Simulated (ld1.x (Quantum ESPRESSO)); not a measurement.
**An ultrasoft potential for carbon, from input to tests**

Do these settings give a usable potential? It is generated, then checked for transferability, scattering, ghosts and hardness.

Program: ld1.x (Quantum ESPRESSO) 7.5. Reference atom: LDA (PZ), non-relativistic, spherical and spin-unpolarised. All values are calculated.

### 1 The design

The settings as typed:

| Property | Result |
| --- | --- |
| element | carbon (C, Z = 6) |
| type | ultrasoft |
| frozen core | [He] |
| valence charge | 4 |
| reference configuration | 2s2 2p1 (charge +1) |
| partial waves | 2s (bound): rcut 0.85, rcutus 1.00 bohr; 2s channel at -0.3 Ry: rcut 0.85, rcutus 1.00 bohr; 2p (bound): rcut 2.20, rcutus 2.90 bohr; 2p channel at 1.15 Ry: rcut 2.20, rcutus 2.90 bohr |
| local potential | all-electron potential smoothed inside 1.35 bohr (lloc = -1) |
| core correction | a·sin(br)/r model core, default radius (core density twice the valence density) |
| augmentation charge | built from norm-conserving waves at rcut, not smoothed further |

An earlier all-electron run gives the scale for the radii.

All-electron outer shells of the reference configuration (LDA (PZ), non-relativistic, ld1.x):

```csv
shell,level (eV),outermost node (bohr),outermost maximum (bohr)
1s,-285.71,–,0.18
2s,-25.59,0.38,1.17
2p,-17.13,–,1.10
3d,-2.00,–,5.38
```

### 2 Generating the potential

File C.in:

```
 &input
   title='C', zed=6., rel=0, dft='PZ', iswitch=3,
   config='[He] 2s2 2p1',
   nld=2, rlderiv=3.15, eminld=-4.0, emaxld=5.0, deld=0.02
 /
 &inputp
   pseudotype=3, tm=.true., lloc=-1, rcloc=1.35,
   nlcc=.true.,
   file_pseudopw='C.UPF', file_wfcaegen='ae.wfc', file_wfcncgen='nc.wfc', file_beta='beta', file_chi='chi', file_wfcusgen='us.wfc'
 /
4
2S  1  0   2.00   0.00  0.85  1.00  0.0
2S  1  0   0.00  -0.30  0.85  1.00  0.0
2P  2  1   1.00   0.00  2.20  2.90  0.0
2P  2  1   0.00   1.15  2.20  2.90  0.0
 &test
   configts(1)='2s2 2p1'
 /
```

Command:

```console
$ ld1.x < C.in > C.out
```

The output, C.out (without the banner and most projector matrices):

```text
     Program LD1 v.7.5
     --------------------------- All-electron run ----------------------------

     C

     atomic number is  6.00
     dft =PZ   lsd =0 sic =0 latt =0  beta=0.20 tr2=1.0E-14
     Exchange-correlation= PZ
                           (   1   1   0   0   0   0   0)
     mesh =1073 r(mesh) = 100.30751 a.u. xmin = -7.00 dx = 0.01250
     1 Ry =  13.60569312 eV

     n l     nl                  e(Ry)          e(Ha)          e(eV)
     1 0     1S 1( 2.00)       -20.9995       -10.4998      -285.7128
     2 0     2S 1( 2.00)        -1.8811        -0.9405       -25.5932
     2 1     2P 1( 1.00)        -1.2587        -0.6294       -17.1257

     final scf error:  1.0E-14 reached in  31 iterations

     Etot =     -74.040663 Ry,     -37.020332 Ha,   -1007.374544 eV

     Ekin =      73.620830 Ry,      36.810415 Ha,    1001.662425 eV
     Encl =    -168.669601 Ry,     -84.334801 Ha,   -2294.866831 eV
     Eh   =      29.817274 Ry,      14.908637 Ha,     405.684686 eV
     Exc  =      -8.809167 Ry,      -4.404584 Ha,    -119.854823 eV

     normalization and overlap integrals

     s(1S/1S) =  1.000000  <r> =   0.2727  <r2> =    0.1007  r(max) =   0.1752
     s(2S/2S) =  1.000000  <r> =   1.4716  <r2> =    2.5822  r(max) =   1.1714
     s(2P/2P) =  1.000000  <r> =   1.5002  <r2> =    2.8231  r(max) =   1.1005

     ------------------------ End of All-electron run ------------------------

     --------------------- Generating US pseudopotential ---------------------

      Generating local potential from pseudized AE potential:
      Matching radius rcloc =   1.3500

      Local pseudo, rcloc= 1.361 Estimated cut-off energy=    12.51 Ry

      Computing core charge for nlcc:

       r > 0.54 : true rho core
       r < 0.54 : rho core = a sin(br)/r    a=   3.84  b=   4.86

      Integrated core pseudo-charge :   0.59

      Wfc   2S  rcut= 0.846  Using Troullier-Martins method
      Wfc-us  2S rcutus= 1.008  Estimated cut-off energy=    42.06 Ry

      Wfc   2S  rcut= 0.846  Using Troullier-Martins method
      Wfc-us  2S rcutus= 1.008  Estimated cut-off energy=    44.43 Ry

      Wfc   2P  rcut= 2.189  Using Troullier-Martins method
      Wfc-us  2P rcutus= 2.881  Estimated cut-off energy=    10.09 Ry

      Wfc   2P  rcut= 2.189  Using Troullier-Martins method
      Wfc-us  2P rcutus= 2.881  Estimated cut-off energy=     9.99 Ry

     ------------------- End of pseudopotential generation -------------------

     [... the all-electron block is printed once more ...]


     Computing logarithmic derivative in   3.16455
     Computing logarithmic derivative in   3.16455
     Computing the partial wave expansion
     R is outside the sphere for l=    0 j= 0.00
     R is outside the sphere for l=    0 j= 0.00
     R is outside the sphere for l=    1 j= 0.00
     R is outside the sphere for l=    1 j= 0.00

     ---------------------- Testing the pseudopotential ----------------------

     C

     atomic number is  6.00   valence charge is  4.00
     dft =PZ   lsd =0 sic =0 latt =0  beta=0.20 tr2=1.0E-14
     mesh =1073 r(mesh) = 100.30751 xmin = -7.00 dx = 0.01250

     n l     nl             e AE (Ry)        e PS (Ry)    De AE-PS (Ry)
     1 0     2S   1( 2.00)       -1.88106       -1.88106        0.00000
     2 1     2P   1( 1.00)       -1.25871       -1.25871        0.00000

     eps = 1.5E-26  iter =  1

     Etot =     -74.040663 Ry,     -37.020332 Ha,   -1007.374544 eV
     Etotps =   -10.685271 Ry,      -5.342636 Ha,    -145.380524 eV

     Ekin =       2.674947 Ry,       1.337474 Ha,      36.394509 eV
     Encl =     -18.436400 Ry,      -9.218200 Ha,    -250.839995 eV
     Ehrt =       5.474844 Ry,       2.737422 Ha,      74.489044 eV
     Ecxc =      -3.033318 Ry,      -1.516659 Ha,     -41.270393 eV
     (Ecc =      -0.779152 Ry,      -0.389576 Ha,     -10.600908 eV)
     Epseu=       2.634655 Ry,       1.317328 Ha,      35.846311 eV

     ---------------------- End of pseudopotential test ----------------------
```

It took 2.8 s on 1 thread, shared host. (Generation and the later configuration tests together.)

Partial waves on a coarse radial grid (AE all-electron, PS pseudo):

```csv
r (bohr),2p AE,2p PS,2s AE,2s PS
0.145,0.1031,0.0104,-0.3766,0.1100
0.290,0.2857,0.0407,-0.1868,0.2304
0.435,0.4590,0.0886,0.1239,0.3651
0.580,0.5958,0.1501,0.4063,0.5086
0.725,0.6918,0.2204,0.6179,0.6460
0.870,0.7502,0.2942,0.7554,0.7583
1.015,0.7771,0.3659,0.8292,0.8292
1.160,0.7790,0.4305,0.8535,0.8535
1.305,0.7623,0.4837,0.8416,0.8416
1.450,0.7323,0.5227,0.8053,0.8053
1.595,0.6934,0.5455,0.7535,0.7535
1.740,0.6490,0.5522,0.6930,0.6930
1.885,0.6016,0.5439,0.6288,0.6288
2.030,0.5534,0.5227,0.5643,0.5643
2.175,0.5055,0.4917,0.5019,0.5019
2.320,0.4592,0.4543,0.4430,0.4430
2.465,0.4150,0.4140,0.3885,0.3885
2.610,0.3734,0.3734,0.3388,0.3388
2.755,0.3347,0.3347,0.2941,0.2941
2.900,0.2989,0.2989,0.2542,0.2542
3.045,0.2662,0.2662,0.2189,0.2189
3.190,0.2364,0.2364,0.1879,0.1879
3.335,0.2094,0.2094,0.1608,0.1608
3.480,0.1850,0.1850,0.1373,0.1373
3.625,0.1632,0.1632,0.1169,0.1169
3.770,0.1437,0.1437,0.0993,0.0993
```

### 3 Testing the new file in other configurations

File C.test.in:

```
 &input
   title='C', zed=6., rel=0, dft='PZ', iswitch=2,
   config='[He] 2s2 2p1'
 /
 &test
   file_pseudo='C.UPF', nconf=10,
   configts(1)='2s2 2p1',
   configts(2)='2s2 2p2',
   configts(3)='2s2 2p0',
   configts(4)='2s1 2p0',
   configts(5)='2s0 2p4',
   configts(6)='2s1 2p3',
   configts(7)='2s2 2p1.5',
   configts(8)='2s2 2p2.3',
   configts(9)='2s2 2p1', lsdts(9)=1,
   configts(10)='2s2 2p2', lsdts(10)=1
 /
```

Command:

```console
$ ld1.x < C.test.in > C.test.out
```

C.test.out, the pseudopotential blocks, each with the warnings that came before it:

```text
     ---------------------- Testing the pseudopotential ----------------------

     C

     atomic number is  6.00   valence charge is  4.00
     dft =PZ   lsd =0 sic =0 latt =0  beta=0.20 tr2=1.0E-14
     mesh =1073 r(mesh) = 100.30751 xmin = -7.00 dx = 0.01250

     n l     nl             e AE (Ry)        e PS (Ry)    De AE-PS (Ry)
     1 0     2S   1( 2.00)       -1.88106       -1.88106        0.00000
     2 1     2P   1( 1.00)       -1.25871       -1.25871        0.00000

     eps = 2.2E-23  iter =  1

     Etot =     -74.040663 Ry,     -37.020332 Ha,   -1007.374544 eV
     Etotps =   -10.685271 Ry,      -5.342636 Ha,    -145.380524 eV

     Ekin =       2.674947 Ry,       1.337474 Ha,      36.394509 eV
     Encl =     -18.436400 Ry,      -9.218200 Ha,    -250.839995 eV
     Ehrt =       5.474844 Ry,       2.737422 Ha,      74.489044 eV
     Ecxc =      -3.033318 Ry,      -1.516659 Ha,     -41.270393 eV
     (Ecc =      -0.779152 Ry,      -0.389576 Ha,     -10.600908 eV)
     Epseu=       2.634655 Ry,       1.317328 Ha,      35.846311 eV

     ---------------------- End of pseudopotential test ----------------------

     ---------------------- Testing the pseudopotential ----------------------

     C

     [...]
     n l     nl             e AE (Ry)        e PS (Ry)    De AE-PS (Ry)
     1 0     2S   1( 2.00)       -1.00195       -0.96857       -0.03338  !
     2 1     2P   1( 2.00)       -0.39860       -0.36211       -0.03649  !

     eps = 4.2E-15  iter =  9

     Etot =     -74.848524 Ry,     -37.424262 Ha,   -1018.366055 eV
     Etotps =   -11.476618 Ry,      -5.738309 Ha,    -156.147342 eV
     dEtot_ae =      -0.807861 Ry
     dEtot_ps =      -0.791347 Ry,   Delta E=      -0.016515 Ry

     [...]
     ---------------------- End of pseudopotential test ----------------------

     ---------------------- Testing the pseudopotential ----------------------

     C

     [...]
     n l     nl             e AE (Ry)        e PS (Ry)    De AE-PS (Ry)
     1 0     2S   1( 2.00)       -2.95128       -2.93735       -0.01393  !
     2 1     2P   1( 0.00)       -2.34087       -2.29699       -0.04388  !

     eps = 2.1E-15  iter =  5

     Etot =     -72.257381 Ry,     -36.128691 Ha,    -983.111752 eV
     Etotps =    -8.913570 Ry,      -4.456785 Ha,    -121.275300 eV
     dEtot_ae =       1.783282 Ry
     dEtot_ps =       1.771701 Ry,   Delta E=       0.011581 Ry

     [...]
     ---------------------- End of pseudopotential test ----------------------

     Warning: n=2, l=1 expected 0 nodes, found 1
     ---------------------- Testing the pseudopotential ----------------------

     C

     [...]
     n l     nl             e AE (Ry)        e PS (Ry)    De AE-PS (Ry)
     1 0     2S   1( 1.00)       -4.10449       -4.08138       -0.02311  !
     2 1     2P   1( 0.00)       -3.53359       -3.40615       -0.12743  !

     eps = 1.1E-15  iter =  5

     Etot =     -68.733239 Ry,     -34.366620 Ha,    -935.163361 eV
     Etotps =    -5.407622 Ry,      -2.703811 Ha,     -73.574448 eV
     dEtot_ae =       5.307424 Ry
     dEtot_ps =       5.277649 Ry,   Delta E=       0.029775 Ry

     [...]
     ---------------------- End of pseudopotential test ----------------------

     ---------------------- Testing the pseudopotential ----------------------

     C

     [...]
     n l     nl             e AE (Ry)        e PS (Ry)    De AE-PS (Ry)
     1 0     2S   1( 0.00)       -1.06300       -1.01078       -0.05222  !
     2 1     2P   1( 4.00)       -0.45467       -0.40371       -0.05096  !

     eps = 1.3E-16  iter =  9

     Etot =     -73.636737 Ry,     -36.818369 Ha,   -1001.878851 eV
     Etotps =   -10.263068 Ry,      -5.131534 Ha,    -139.636159 eV
     dEtot_ae =       0.403926 Ry
     dEtot_ps =       0.422203 Ry,   Delta E=      -0.018277 Ry

     [...]
     ---------------------- End of pseudopotential test ----------------------

     ---------------------- Testing the pseudopotential ----------------------

     C

     [...]
     n l     nl             e AE (Ry)        e PS (Ry)    De AE-PS (Ry)
     1 0     2S   1( 1.00)       -1.03416       -0.99060       -0.04355  !
     2 1     2P   1( 3.00)       -0.42824       -0.38383       -0.04441  !

     eps = 2.7E-16  iter =  9

     Etot =     -74.243874 Ry,     -37.121937 Ha,   -1010.139359 eV
     Etotps =   -10.869996 Ry,      -5.434998 Ha,    -147.893826 eV
     dEtot_ae =      -0.203210 Ry
     dEtot_ps =      -0.184724 Ry,   Delta E=      -0.018486 Ry

     [...]
     ---------------------- End of pseudopotential test ----------------------

     ---------------------- Testing the pseudopotential ----------------------

     C

     [...]
     n l     nl             e AE (Ry)        e PS (Ry)    De AE-PS (Ry)
     1 0     2S   1( 2.00)       -1.41380       -1.39751       -0.01630  !
     2 1     2P   1( 1.50)       -0.79752       -0.78197       -0.01555  !

     eps = 8.1E-15  iter = 18

     Etot =     -74.552295 Ry,     -37.276147 Ha,   -1014.335644 eV
     Etotps =   -11.193654 Ry,      -5.596827 Ha,    -152.297426 eV
     dEtot_ae =      -0.511631 Ry
     dEtot_ps =      -0.508383 Ry,   Delta E=      -0.003249 Ry

     [...]
     ---------------------- End of pseudopotential test ----------------------

     ---------------------- Testing the pseudopotential ----------------------

     C

     [...]
     n l     nl             e AE (Ry)        e PS (Ry)    De AE-PS (Ry)
     1 0     2S   1( 2.00)       -0.78741       -0.75199       -0.03542  !
     2 1     2P   1( 2.30)       -0.19427       -0.15334       -0.04093  !

     eps = 3.5E-15  iter = 11

     Etot =     -74.936721 Ry,     -37.468360 Ha,   -1019.566026 eV
     Etotps =   -11.552919 Ry,      -5.776460 Ha,    -157.185473 eV
     dEtot_ae =      -0.896057 Ry
     dEtot_ps =      -0.867648 Ry,   Delta E=      -0.028410 Ry

     [...]
     ---------------------- End of pseudopotential test ----------------------

     ---------------------- Testing the pseudopotential ----------------------

     C

     [...]
     n l     nl             e AE (Ry)        e PS (Ry)    De AE-PS (Ry)
     1 0     2S   1( 1.00)       -1.92935       -1.93466        0.00531  !
     2 1     2P   1( 1.00)       -1.30724       -1.31130        0.00406
     1 0     2S   2( 1.00)       -1.81225       -1.81217       -0.00008
     2 1     2P   2( 0.00)       -1.18989       -1.19094        0.00105

     eps = 5.5E-16  iter =  7

     Etot =     -74.069823 Ry,     -37.034911 Ha,   -1007.771280 eV
     Etotps =   -10.715088 Ry,      -5.357544 Ha,    -145.786204 eV
     dEtot_ae =      -0.029160 Ry
     dEtot_ps =      -0.029817 Ry,   Delta E=       0.000657 Ry

     [...]
     ---------------------- End of pseudopotential test ----------------------

     ---------------------- Testing the pseudopotential ----------------------

     C

     [...]
     n l     nl             e AE (Ry)        e PS (Ry)    De AE-PS (Ry)
     1 0     2S   1( 1.00)       -1.05892       -1.03359       -0.02532  !
     2 1     2P   1( 2.00)       -0.45169       -0.42494       -0.02674  !
     1 0     2S   2( 1.00)       -0.87736       -0.84004       -0.03732  !
     2 1     2P   2( 0.00)       -0.28506       -0.23901       -0.04605  !

     eps = 3.6E-16  iter = 12

     Etot =     -74.931478 Ry,     -37.465739 Ha,   -1019.494688 eV
     Etotps =   -11.568478 Ry,      -5.784239 Ha,    -157.397155 eV
     dEtot_ae =      -0.890814 Ry
     dEtot_ps =      -0.883206 Ry,   Delta E=      -0.007608 Ry

     [...]
     ---------------------- End of pseudopotential test ----------------------
```

The tests as a table, with energies relative to 2s2 2p1. Spin-polarised rows fill open shells by Hund's rule and count from the unpolarised reference. A star marks tests that logged a warning. The frozen-core shift comes from a second all-electron run, not shown, with the core orbitals held at their reference shape; it is that run's ΔE less the relaxed one.

```csv
valence configuration,charge,ΔE all-electron (eV),error AE − PS (meV),frozen-core shift (meV)
2s2 2p2,0,-10.992,-225,+0.3
2s2 2p0,+2,24.263,+158,+2.2
2s1 2p0 *,+3,72.211,+405,+18
2s0 2p4,0,5.496,-249,+1.6
2s1 2p3,0,-2.765,-252,+0.5
2s2 2p1.5,+0.5,-6.961,-44,+0.1
2s2 2p2.3,-0.3,-12.191,-387,+0.3
2s2 2p1 (spin-polarised),+1,-0.397,+8.9,+0.7
2s2 2p2 (spin-polarised),0,-12.120,-104,+1.8
```

### 4 Does it scatter like the atom?

Taken from the files of the generation run. The phase is arctan(r·u′/u) with u = r·R, unwrapped, with energies in Ry. A pole is an energy at which the radial function vanishes at the test radius. The pseudo phase is shifted by a multiple of π to meet the all-electron one at the reference energy. Levels narrower than the energy grid can be missing from the poles. The last column is the largest difference on the grid between −1 and +1 Ry.

| channel | radius (bohr) | reference (Ry) | poles AE | poles PS | window around the reference with phases within 0.05 rad (Ry) | largest difference near zero (rad) |
| --- | --- | --- | --- | --- | --- | --- |
| s | 3.17 | -1.88 | -1.79, 1.96 | -1.79, 1.96 | below 4.5 | 0.000 |
| p | 3.17 | -1.26 | -1.15, 2.02 | -1.14 | -1.3 to -0.8 | 1.930 |

Phases (rad) along the scan:

| E (Ry) | p AE | p PS | s AE | s PS |
| --- | --- | --- | --- | --- |
| -4.00 | 1.396 | 1.399 | 1.388 | 1.388 |
| -3.52 | 1.381 | 1.385 | 1.369 | 1.369 |
| -3.04 | 1.360 | 1.367 | 1.342 | 1.342 |
| -2.56 | 1.331 | 1.341 | 1.293 | 1.293 |
| -2.08 | 1.279 | 1.297 | 1.026 | 1.026 |
| -1.60 | 1.114 | 1.153 | -1.733 | -1.733 |
| -1.12 | -1.609 | -1.591 | -1.871 | -1.871 |
| -0.64 | -1.877 | -1.801 | -2.036 | -2.036 |
| -0.16 | -2.139 | -1.903 | -2.512 | -2.512 |
| 0.32 | -3.127 | -2.047 | -3.871 | -3.871 |
| 0.80 | -4.278 | -2.348 | -4.428 | -4.427 |
| 1.28 | -4.556 | -3.122 | -4.599 | -4.598 |
| 1.76 | -4.670 | -3.983 | -4.685 | -4.685 |
| 2.24 | -4.743 | -4.329 | -4.746 | -4.746 |
| 2.72 | -4.808 | -4.478 | -4.801 | -4.801 |
| 3.20 | -4.888 | -4.559 | -4.866 | -4.865 |
| 3.68 | -5.039 | -4.610 | -4.971 | -4.968 |
| 4.16 | -5.589 | -4.646 | -5.233 | -5.223 |
| 4.64 | -7.185 | -4.674 | -6.441 | -6.387 |

### 5 Cutoff and ghost test in a Bessel basis

A separate test, outside the generator: the pseudo-atom's Hamiltonian at the reference potential is diagonalised in spherical Bessel functions j_l(qr) that vanish at 20 bohr, with q² up to the cutoff.

Even at 400 Ry an occupied level stays 1000 mRy from its reference, so no cutoffs are read; the levels have long settled, so the basis size isn't the cause: the level found isn't the valence state, or the test fails for this file. The basis also finds a p level at -3.12 Ry, below the valence levels, which may be a ghost. The ghost test is not conclusive.

### 6 What came out

```
                                                quantity                                               value
                                                 cutoffs                                      not determined
                                            bound ghosts                                      not determined
         largest test error (AE − PS), unpolarised tests  +405 meV, for 2s1 2p0 (this test logged a warning)
largest phase difference near zero energy, channels read                                           1.930 rad
         lowest eigenvalue of the overlap (Bessel basis)                                           0.242 (s)
```

The worst unpolarised test, 2s1 2p0, is off by 405 meV on 72.2 eV; by total energies transferability rates as poor. That test lies far up in energy; among those under 40 eV, nearer to bonding, the largest error is 387 meV. Freezing the core alone would shift it much less, so the error comes from the pseudisation. Even at 400 Ry an occupied level stays 1000 mRy from its reference, so no cutoffs are read; the levels have long settled, so the basis size isn't the cause: the level found isn't the valence state, or the test fails for this file. The basis also finds a p level at -3.12 Ry, below the valence levels, which may be a ghost. Ghosts could not be judged. Of the channels read, p scatters worst near zero energy, by up to 1.93 rad. These are tests on the free atom; a crystal test is still owed.
